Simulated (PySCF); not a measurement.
# C3H8BFO: core binding energies at several levels of theory, part 3 of 4

PySCF 2.14.0. Atoms count from 0. The steps go on from the part before.

## (8) Core-electron binding energies: SCAN, X2C

What the job is given:

```
{"job": {"kind": "xps", "basis": "pcX-1"}, "charge": 0, "multiplicity": 1}
B      2.581361     0.257337     0.141942
O      1.023419     0.586722     0.482359
C      0.252749     1.487776    -0.356806
C     -0.931260     0.523364    -0.306742
C      0.022166    -0.435191     0.395457
F     -0.346657    -0.841240     1.612056
H      2.543452    -0.125513    -1.025498
H      3.139136     1.328385     0.304001
H      2.863092    -0.608155     0.952069
H      0.147909     2.467881     0.125760
H      0.743793     1.583768    -1.334875
H     -1.744650     0.836686     0.360088
H     -1.332359     0.182950    -1.268462
H      0.412368    -1.292414    -0.175248
```

Method: delta-SCF UKS SCAN, pcX-1 on the ionised atom, pcseg-1 elsewhere, spin-free X2C.

The program printed:

```text
ground state, core basis on atom 0 (B), 134 functions
  cycle   1  E = -318.90477035  |g| = 5.90e-01
  cycle   2  E = -318.82415590  |g| = 9.06e-01
  cycle   3  E = -318.97961007  |g| = 1.30e-01
  cycle   4  E = -318.98292285  |g| = 3.91e-02
  cycle   5  E = -318.98320522  |g| = 1.65e-02
  cycle   6  E = -318.98324866  |g| = 6.15e-03
  cycle   7  E = -318.98325730  |g| = 1.71e-03
  cycle   8  E = -318.98325685  |g| = 5.32e-04
  cycle   9  E = -318.98325738  |g| = 4.19e-05
  E(ground) = -318.99142559 Eh
hole in B 1s of atom 0
  cycle   1  E = -311.43013154  |g| = 1.16e+00
  cycle   2  E = -310.66780818  |g| = 1.55e+00
  cycle   3  E = -311.78690529  |g| = 3.15e-01
  cycle   4  E = -311.82602845  |g| = 1.67e-01
  cycle   5  E = -311.83622214  |g| = 4.10e-02
  cycle   6  E = -311.83665748  |g| = 1.99e-02
  cycle   7  E = -311.83680615  |g| = 5.57e-03
  cycle   8  E = -311.83682392  |g| = 1.90e-03
  cycle   9  E = -311.83682401  |g| = 1.52e-03
  cycle  10  E = -311.83682597  |g| = 2.46e-04
  E(ion) = -311.84511482 Eh   <S^2> = 0.7690   hole on atom = 1.000   binding energy = 194.461 eV
ground state, core basis on atom 1 (O), 134 functions
  cycle   1  E = -318.98794236  |g| = 2.16e-02
  cycle   2  E = -318.98793448  |g| = 1.10e-02
  cycle   3  E = -318.98792331  |g| = 1.42e-02
  cycle   4  E = -318.98795680  |g| = 1.03e-03
  cycle   5  E = -318.98795716  |g| = 3.65e-04
  E(ground) = -318.99127984 Eh
hole in O 1s of atom 1
  cycle   1  E = -298.29371300  |g| = 2.23e+00
  cycle   2  E = -297.40597803  |g| = 2.45e+00
  cycle   3  E = -298.97835347  |g| = 6.37e-01
  cycle   4  E = -299.05399033  |g| = 4.34e-01
  cycle   5  E = -299.11260395  |g| = 9.42e-02
  cycle   6  E = -299.11554652  |g| = 1.93e-02
  cycle   7  E = -299.11571515  |g| = 6.94e-03
  cycle   8  E = -299.11573792  |g| = 1.47e-03
  cycle   9  E = -299.11574021  |g| = 5.88e-04
  cycle  10  E = -299.11573957  |g| = 2.18e-04
  E(ion) = -299.12182822 Eh   <S^2> = 0.7639   hole on atom = 1.000   binding energy = 540.675 eV
ground state, core basis on atom 2 (C), 134 functions
  cycle   1  E = -318.98329380  |g| = 3.39e-02
  cycle   2  E = -318.98307268  |g| = 4.43e-02
  cycle   3  E = -318.98349722  |g| = 7.21e-03
  cycle   4  E = -318.98350073  |g| = 5.67e-03
  cycle   5  E = -318.98350901  |g| = 4.83e-04
  E(ground) = -318.98874390 Eh
hole in C 1s of atom 2
  cycle   1  E = -307.64203636  |g| = 1.50e+00
  cycle   2  E = -305.11768820  |g| = 2.49e+00
  cycle   3  E = -307.92648151  |g| = 7.81e-01
  cycle   4  E = -308.11615818  |g| = 4.65e-01
  cycle   5  E = -308.18675447  |g| = 1.73e-01
  cycle   6  E = -308.19799358  |g| = 4.36e-02
  cycle   7  E = -308.19897535  |g| = 1.14e-02
  cycle   8  E = -308.19903539  |g| = 7.15e-03
  cycle   9  E = -308.19906982  |g| = 3.22e-03
  cycle  10  E = -308.19908138  |g| = 1.85e-03
  cycle  11  E = -308.19908497  |g| = 5.93e-04
  cycle  12  E = -308.19908509  |g| = 1.84e-04
  E(ion) = -308.20439945 Eh   <S^2> = 0.7831   hole on atom = 1.000   binding energy = 293.457 eV
ground state, core basis on atom 3 (C), 134 functions
  cycle   1  E = -318.98435975  |g| = 4.88e-02
  cycle   2  E = -318.98395669  |g| = 6.22e-02
  cycle   3  E = -318.98488333  |g| = 4.70e-03
  cycle   4  E = -318.98488328  |g| = 4.89e-03
  cycle   5  E = -318.98488810  |g| = 6.85e-04
  cycle   6  E = -318.98488765  |g| = 1.65e-04
  E(ground) = -318.99076207 Eh
hole in C 1s of atom 3
  cycle   1  E = -307.68985749  |g| = 1.51e+00
  cycle   2  E = -304.45722304  |g| = 2.69e+00
  cycle   3  E = -308.05008615  |g| = 5.75e-01
  cycle   4  E = -308.19558359  |g| = 3.43e-01
  cycle   5  E = -308.23734953  |g| = 1.49e-01
  cycle   6  E = -308.24498945  |g| = 4.61e-02
  cycle   7  E = -308.24583518  |g| = 1.16e-02
  cycle   8  E = -308.24588411  |g| = 7.14e-03
  cycle   9  E = -308.24590700  |g| = 2.71e-03
  cycle  10  E = -308.24591192  |g| = 1.05e-03
  cycle  11  E = -308.24591229  |g| = 2.80e-04
  E(ion) = -308.25182162 Eh   <S^2> = 0.7687   hole on atom = 1.000   binding energy = 292.221 eV
ground state, core basis on atom 4 (C), 134 functions
  cycle   1  E = -318.98222109  |g| = 4.57e-02
  cycle   2  E = -318.98186734  |g| = 5.88e-02
  cycle   3  E = -318.98265718  |g| = 4.91e-03
  cycle   4  E = -318.98266053  |g| = 4.30e-03
  cycle   5  E = -318.98266236  |g| = 5.63e-04
  cycle   6  E = -318.98266285  |g| = 2.31e-04
  E(ground) = -318.98778459 Eh
hole in C 1s of atom 4
  cycle   1  E = -307.56796355  |g| = 1.50e+00
  cycle   2  E = -301.46767426  |g| = 3.26e+00
  cycle   3  E = -307.70035068  |g| = 9.49e-01
  cycle   4  E = -308.00912499  |g| = 5.42e-01
  cycle   5  E = -308.10559097  |g| = 1.88e-01
  cycle   6  E = -308.11678558  |g| = 5.82e-02
  cycle   7  E = -308.11849183  |g| = 1.86e-02
  cycle   8  E = -308.11861501  |g| = 1.07e-02
  cycle   9  E = -308.11866372  |g| = 3.90e-03
  cycle  10  E = -308.11867546  |g| = 1.87e-03
  cycle  11  E = -308.11867861  |g| = 5.91e-04
  cycle  12  E = -308.11867871  |g| = 2.11e-04
  E(ion) = -308.12520081 Eh   <S^2> = 0.7817   hole on atom = 1.000   binding energy = 295.586 eV
ground state, core basis on atom 5 (F), 134 functions
  cycle   1  E = -318.98157288  |g| = 4.61e-02
  cycle   2  E = -318.98133605  |g| = 4.84e-02
  cycle   3  E = -318.98185682  |g| = 1.12e-02
  cycle   4  E = -318.98187190  |g| = 5.55e-03
  cycle   5  E = -318.98187539  |g| = 5.29e-04
  cycle   6  E = -318.98187833  |g| = 1.21e-04
  E(ground) = -318.98936907 Eh
hole in F 1s of atom 5
  cycle   1  E = -292.60215370  |g| = 2.57e+00
  cycle   2  E = -290.77835231  |g| = 2.56e+00
  cycle   3  E = -292.86340323  |g| = 1.04e+00
  cycle   4  E = -293.44738549  |g| = 2.78e-01
  cycle   5  E = -293.46779599  |g| = 1.15e-01
  cycle   6  E = -293.47137212  |g| = 6.60e-02
  cycle   7  E = -293.47295731  |g| = 1.03e-02
  cycle   8  E = -293.47299957  |g| = 3.34e-03
  cycle   9  E = -293.47300511  |g| = 6.47e-04
  cycle  10  E = -293.47300514  |g| = 3.05e-04
  E(ion) = -293.48721655 Eh   <S^2> = 0.7565   hole on atom = 1.000   binding energy = 693.949 eV
```

Run time: 42 s. Hardware: 1 thread of Arm Neoverse V1, shared host; peak memory 0.55 GiB.

The holes in one table. −ε is the ground-state orbital energy:

```csv
hole,stands for,environment,ΔSCF (eV),−ε (eV),⟨S²⟩
B1s on B0,B0,"boron bonded to O, 3 H",194.46,178.6,0.769
O1s on O1,O1,donor oxygen of a Lewis adduct,540.68,519.1,0.764
C1s on C2,C2,sp3 CH2 bonded to O,293.46,276.3,0.783
C1s on C3,C3,sp3 CH2 in a ring,292.22,275.0,0.769
C1s on C4,C4,sp3 CH bonded to F and O,295.59,278.2,0.782
F1s on F5,F5,fluorine on an sp3 carbon,693.95,667.3,0.756
```

## (9) Core-electron binding energies: SCAN, X2C

Same as in step 8 but for these lines:

```diff
@@ -1,2 +1,2 @@
-{"job": {"kind": "xps", "basis": "pcX-1"}, "charge": 0, "multiplicity": 1}
+{"job": {"kind": "xps", "basis": "def2-TZVP"}, "charge": 0, "multiplicity": 1}
 B      2.581361     0.257337     0.141942
```

With the program's defaults for keys left out, this is: delta-SCF UKS SCAN, def2-TZVP on the ionised atom, pcseg-1 elsewhere, spin-free X2C.

The program printed:

```text
ground state, core basis on atom 0 (B), 141 functions
  cycle   1  E = -318.91628265  |g| = 5.96e-01
  cycle   2  E = -318.83218120  |g| = 9.18e-01
  cycle   3  E = -318.99281220  |g| = 1.33e-01
  cycle   4  E = -318.99628095  |g| = 4.06e-02
  cycle   5  E = -318.99657794  |g| = 1.79e-02
  cycle   6  E = -318.99663391  |g| = 5.55e-03
  cycle   7  E = -318.99664128  |g| = 1.37e-03
  cycle   8  E = -318.99664087  |g| = 4.24e-04
  E(ground) = -319.00455961 Eh
hole in B 1s of atom 0
  cycle   1  E = -311.43960682  |g| = 1.14e+00
  cycle   2  E = -310.76626051  |g| = 1.40e+00
  cycle   3  E = -311.77365651  |g| = 3.41e-01
  cycle   4  E = -311.82612353  |g| = 1.51e-01
  cycle   5  E = -311.83462099  |g| = 4.19e-02
  cycle   6  E = -311.83510079  |g| = 2.07e-02
  cycle   7  E = -311.83526744  |g| = 4.70e-03
  cycle   8  E = -311.83527784  |g| = 3.91e-03
  cycle   9  E = -311.83528273  |g| = 8.99e-04
  cycle  10  E = -311.83528458  |g| = 3.18e-04
  E(ion) = -311.84392276 Eh   <S^2> = 0.7662   hole on atom = 1.000   binding energy = 194.851 eV
ground state, core basis on atom 1 (O), 141 functions
  cycle   1  E = -319.02999544  |g| = 5.23e-02
  cycle   2  E = -319.02873605  |g| = 9.98e-02
  cycle   3  E = -319.03043170  |g| = 7.45e-03
  cycle   4  E = -319.03044164  |g| = 2.47e-03
  cycle   5  E = -319.03044252  |g| = 7.76e-04
  cycle   6  E = -319.03044354  |g| = 2.39e-04
  E(ground) = -319.03411881 Eh
hole in O 1s of atom 1
  cycle   1  E = -298.33344514  |g| = 2.15e+00
  cycle   2  E = -297.46316962  |g| = 2.25e+00
  cycle   3  E = -298.96608313  |g| = 6.99e-01
  cycle   4  E = -299.08678264  |g| = 4.04e-01
  cycle   5  E = -299.13584443  |g| = 1.02e-01
  cycle   6  E = -299.13944905  |g| = 1.85e-02
  cycle   7  E = -299.13961091  |g| = 5.64e-03
  cycle   8  E = -299.13962715  |g| = 1.48e-03
  cycle   9  E = -299.13962878  |g| = 5.93e-04
  cycle  10  E = -299.13962854  |g| = 2.47e-04
  E(ion) = -299.14566719 Eh   <S^2> = 0.7637   hole on atom = 1.000   binding energy = 541.192 eV
ground state, core basis on atom 2 (C), 141 functions
  cycle   1  E = -319.00569966  |g| = 8.84e-02
  cycle   2  E = -319.00183400  |g| = 1.71e-01
  cycle   3  E = -319.00701777  |g| = 9.19e-03
  cycle   4  E = -319.00703449  |g| = 3.73e-03
  cycle   5  E = -319.00703536  |g| = 8.83e-04
  cycle   6  E = -319.00703530  |g| = 2.83e-04
  E(ground) = -319.01278192 Eh
hole in C 1s of atom 2
  cycle   1  E = -307.66555048  |g| = 1.47e+00
  cycle   2  E = -305.12268903  |g| = 2.38e+00
  cycle   3  E = -307.90941791  |g| = 8.10e-01
  cycle   4  E = -308.12171905  |g| = 4.70e-01
  cycle   5  E = -308.19784871  |g| = 1.69e-01
  cycle   6  E = -308.20822630  |g| = 4.72e-02
  cycle   7  E = -308.20944285  |g| = 1.10e-02
  cycle   8  E = -308.20950867  |g| = 6.71e-03
  cycle   9  E = -308.20954122  |g| = 3.66e-03
  cycle  10  E = -308.20955582  |g| = 2.07e-03
  cycle  11  E = -308.20956005  |g| = 6.76e-04
  cycle  12  E = -308.20956078  |g| = 1.99e-04
  E(ion) = -308.21491759 Eh   <S^2> = 0.7815   hole on atom = 1.000   binding energy = 293.825 eV
ground state, core basis on atom 3 (C), 141 functions
  cycle   1  E = -319.00558732  |g| = 2.57e-02
  cycle   2  E = -319.00546168  |g| = 3.52e-02
  cycle   3  E = -319.00572886  |g| = 5.63e-03
  cycle   4  E = -319.00573229  |g| = 3.00e-03
  cycle   5  E = -319.00573486  |g| = 4.12e-04
  E(ground) = -319.01223465 Eh
hole in C 1s of atom 3
  cycle   1  E = -307.70988459  |g| = 1.47e+00
  cycle   2  E = -304.18742660  |g| = 2.66e+00
  cycle   3  E = -308.04254361  |g| = 5.88e-01
  cycle   4  E = -308.20080397  |g| = 3.47e-01
  cycle   5  E = -308.24395027  |g| = 1.52e-01
  cycle   6  E = -308.25197803  |g| = 4.80e-02
  cycle   7  E = -308.25289492  |g| = 1.28e-02
  cycle   8  E = -308.25295600  |g| = 6.88e-03
  cycle   9  E = -308.25297852  |g| = 2.78e-03
  cycle  10  E = -308.25298372  |g| = 1.03e-03
  cycle  11  E = -308.25298364  |g| = 2.91e-04
  E(ion) = -308.25898083 Eh   <S^2> = 0.7677   hole on atom = 1.000   binding energy = 292.611 eV
ground state, core basis on atom 4 (C), 141 functions
  cycle   1  E = -319.01084335  |g| = 2.92e-02
  cycle   2  E = -319.01067160  |g| = 4.19e-02
  cycle   3  E = -319.01099957  |g| = 6.36e-03
  cycle   4  E = -319.01100519  |g| = 2.59e-03
  cycle   5  E = -319.01100667  |g| = 6.15e-04
  cycle   6  E = -319.01100671  |g| = 3.27e-04
  E(ground) = -319.01656909 Eh
hole in C 1s of atom 4
  cycle   1  E = -307.59800036  |g| = 1.47e+00
  cycle   2  E = -301.53914141  |g| = 3.09e+00
  cycle   3  E = -307.66959666  |g| = 9.93e-01
  cycle   4  E = -308.01072904  |g| = 5.64e-01
  cycle   5  E = -308.12384294  |g| = 1.77e-01
  cycle   6  E = -308.13289526  |g| = 6.72e-02
  cycle   7  E = -308.13523482  |g| = 1.89e-02
  cycle   8  E = -308.13536515  |g| = 1.08e-02
  cycle   9  E = -308.13541176  |g| = 4.33e-03
  cycle  10  E = -308.13542464  |g| = 1.92e-03
  cycle  11  E = -308.13542882  |g| = 6.56e-04
  cycle  12  E = -308.13542955  |g| = 2.03e-04
  E(ion) = -308.14201049 Eh   <S^2> = 0.7798   hole on atom = 1.000   binding energy = 295.912 eV
ground state, core basis on atom 5 (F), 141 functions
  cycle   1  E = -319.04282023  |g| = 6.21e-02
  cycle   2  E = -319.04194577  |g| = 9.49e-02
  cycle   3  E = -319.04324663  |g| = 1.28e-02
  cycle   4  E = -319.04326369  |g| = 5.96e-03
  cycle   5  E = -319.04327138  |g| = 1.27e-03
  cycle   6  E = -319.04327127  |g| = 3.23e-04
  E(ground) = -319.05055443 Eh
hole in F 1s of atom 5
  cycle   1  E = -292.65371447  |g| = 2.46e+00
  cycle   2  E = -290.85701509  |g| = 2.34e+00
  cycle   3  E = -292.85043150  |g| = 1.09e+00
  cycle   4  E = -293.48476224  |g| = 2.87e-01
  cycle   5  E = -293.50802263  |g| = 1.13e-01
  cycle   6  E = -293.51244150  |g| = 4.90e-02
  cycle   7  E = -293.51329623  |g| = 1.47e-02
  cycle   8  E = -293.51337100  |g| = 4.49e-03
  cycle   9  E = -293.51338121  |g| = 7.89e-04
  cycle  10  E = -293.51338031  |g| = 3.92e-04
  E(ion) = -293.52790477 Eh   <S^2> = 0.7563   hole on atom = 1.000   binding energy = 694.507 eV
```

It took 47 s on 1 thread of Arm Neoverse V1, shared host; peak memory 0.55 GiB.

The holes in one table. −ε is the ground-state orbital energy:

```csv
hole,stands for,environment,ΔSCF (eV),−ε (eV),⟨S²⟩
B1s on B0,B0,"boron bonded to O, 3 H",194.85,178.7,0.766
O1s on O1,O1,donor oxygen of a Lewis adduct,541.19,519.2,0.764
C1s on C2,C2,sp3 CH2 bonded to O,293.82,276.2,0.782
C1s on C3,C3,sp3 CH2 in a ring,292.61,275.0,0.768
C1s on C4,C4,sp3 CH bonded to F and O,295.91,278.2,0.780
F1s on F5,F5,fluorine on an sp3 carbon,694.51,667.8,0.756
```

(Part 3 of 4 ends here.)
